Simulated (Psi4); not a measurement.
**HI (hydrogen iodide) at M06-L/def2-QZVPD (core potential, sweep point 6)**

Aim: the vertical ionisation energy of HI (hydrogen iodide) at M06-L/def2-QZVPD (core potential, sweep point 6), from 2 runs. 

Program for the calculation: Psi4 1.11.

**1. Starting point**

The species is HI (2 atoms), meant as a singlet with charge 0. SMILES: `I`. The shape is that of a PBE0-D4/def2-TZVP optimisation.

Bond lengths: I1–H2 1.610 Å.

**2. A single-point energy at M06-L/def2-QZVPD (core potential, sweep point 6)**

The input, job.inp:

```
memory 1600 MB

molecule geom {
  I     -0.683900     0.245800    -0.346200
  H      0.683900    -0.245800     0.346200
  symmetry c1
}

set {
  basis def2-QZVPD
  puream true
  scf_type pk
  dft_radial_points 99
  dft_spherical_points 590
}

e_tot = energy("m06-l")
```

Run with:

```
$ psi4 -i job.inp -o job.out -n 1
```

job.out:

```text
[...]
    !!!  WARNING: ECP capability is in beta. Please check occupations closely.  !!!
[...]
  Running in c1 symmetry.
[...]
  Nuclear repulsion =    8.217251164594737
[...]
  Multiplicity = 1
[...]
  Nalpha       = 13
  Nbeta        = 13
[...]
    Number of basis functions: 124
[...]
   @RKS iter   1:  -297.97878256417994   -1.80191e+00   9.15960e-03 DIIS/ADIIS
[...]
   @RKS iter   9:  -298.48069422753963   -8.32534e-09   1.40774e-07 DIIS
[...]
    Orbital Energies [Eh]
    ---------------------
    Doubly Occupied:
       1A     -6.760600     2A     -4.798822     3A     -4.786028
       4A     -4.786028     5A     -1.871974     6A     -1.868518
       7A     -1.868518     8A     -1.858443     9A     -1.858443
      10A     -0.664605    11A     -0.380749    12A     -0.245561
      13A     -0.245561
[...]
  @RKS Final Energy:  -298.48069422753963
   => Energetics <=
    Nuclear Repulsion Energy =              8.2172511645947370
    One-Electron Energy =                -534.7500542621855857
    Two-Electron Energy =                 250.8098572788897229
    DFT Exchange-Correlation Energy =     -22.7577484088384239
    Empirical Dispersion Energy =           0.0000000000000000
    VV10 Nonlocal Energy =                  0.0000000000000000
    Total Energy =                       -298.4806942275396295
[...]
 Multipole Moments:
 ------------------------------------------------------------------------------------
     Multipole            Electronic (a.u.)      Nuclear  (a.u.)        Total (a.u.)
 ------------------------------------------------------------------------------------
 L = 1.  Multiply by 2.5417464519 to convert [e a0] to [Debye]
 Dipole X            :          0.0000035           -0.0000000            0.0000035
 Dipole Y            :         -0.0000087           -0.0000000           -0.0000087
 Dipole Z            :         -2.2842207            2.4191337            0.1349130
 Magnitude           :                                                    0.1349130
[...]
```

It took 12 s on 1 thread of Intel Xeon 6975P-C (Granite Rapids), shared host; peak memory 0.84 GiB.

**3. The doublet cation at the same level**

The input, input.in:

```
memory 1600 MB

molecule geom {
  1 2
  I     -0.683900     0.245800    -0.346200
  H      0.683900    -0.245800     0.346200
  symmetry c1
}

set basis def2-QZVPD
set reference uks
set puream true
set scf_type pk
set dft_radial_points 99
set dft_spherical_points 590
set maxiter 100

E, wfn = energy("m06-l", return_wfn=True)
```

Run with:

```
$ psi4 -i input.in -o input.out -n 1
```

input.out:

```text
[...]
    !!!  WARNING: ECP capability is in beta. Please check occupations closely.  !!!
[...]
  Running in c1 symmetry.
[...]
  Nuclear repulsion =    8.217251164594737
[...]
  Multiplicity = 2
[...]
  Nalpha       = 13
  Nbeta        = 12
[...]
    Number of basis functions: 124
[...]
   @UKS iter   1:  -297.83496084198890   -1.65808e+00   7.31965e-03 DIIS/ADIIS
[...]
   @UKS iter   9:  -298.10186755692320   -8.71802e-09   1.72722e-07 DIIS
[...]
   @S^2 Observed:                7.537331538E-01
[...]
    Orbital Energies [Eh]
    ---------------------
    Alpha Occupied:
       1A     -7.101396     2A     -5.140195     3A     -5.133317
       4A     -5.119428     5A     -2.215778     6A     -2.215475
       7A     -2.204388     8A     -2.198131     9A     -2.195945
      10A     -0.992229    11A     -0.672572    12A     -0.584713
      13A     -0.540594
    Alpha Virtual:
      14A     -0.307649    15A     -0.172299    16A     -0.148124
      17A     -0.134258    18A     -0.126690    19A     -0.125648
      20A     -0.124857    21A     -0.123672    22A     -0.110418
      23A     -0.044963    24A     -0.008529    25A      0.007087
[...]
  @UKS Final Energy:  -298.10186755692320
   => Energetics <=
    Nuclear Repulsion Energy =              8.2172511645947370
    One-Electron Energy =                -526.2021902770266024
    Two-Electron Energy =                 242.3805013546552232
    DFT Exchange-Correlation Energy =     -22.4974297991464951
    Empirical Dispersion Energy =           0.0000000000000000
    VV10 Nonlocal Energy =                  0.0000000000000000
    Total Energy =                       -298.1018675569231959
[...]
 Multipole Moments:
 ------------------------------------------------------------------------------------
     Multipole            Electronic (a.u.)      Nuclear  (a.u.)        Total (a.u.)
 ------------------------------------------------------------------------------------
 L = 1.  Multiply by 2.5417464519 to convert [e a0] to [Debye]
 Dipole X            :         -0.0000007           -0.0000000           -0.0000007
 Dipole Y            :         -0.0000003           -0.0000000           -0.0000003
 Dipole Z            :         -2.0538207            2.4191337            0.3653130
 Magnitude           :                                                    0.3653130
[...]
```

It took 16 s on 1 thread of Intel Xeon 6975P-C (Granite Rapids), shared host; peak memory 0.84 GiB.

**4. Summary of results**

At M06-L/def2-QZVPD (core potential, sweep point 6):

| quantity | value |
| --- | --- |
| singlet HI: total energy | -298.48069 Eh |
| singlet HI: dipole moment | 0.34 D |
| singlet HI: HOMO energy | -6.68 eV |
| singlet HI: LUMO energy | -1.23 eV |
| singlet HI: HOMO–LUMO gap | 5.45 eV |
| doublet cation: total energy | -298.10187 Eh |
| doublet cation: HOMO energy (highest over α and β) | -14.39 eV |
| doublet cation: LUMO energy (lowest over α and β) | -14.02 eV |
| doublet cation: ⟨S²⟩ | 0.754 |
| vertical ionisation energy (to the doublet cation) | 10.308 eV |

**Reading.** The vertical ionisation energy comes to 10.31 eV (995 kJ/mol). The negative HOMO energy of the first species, 6.68 eV, lies 3.63 eV below that difference.
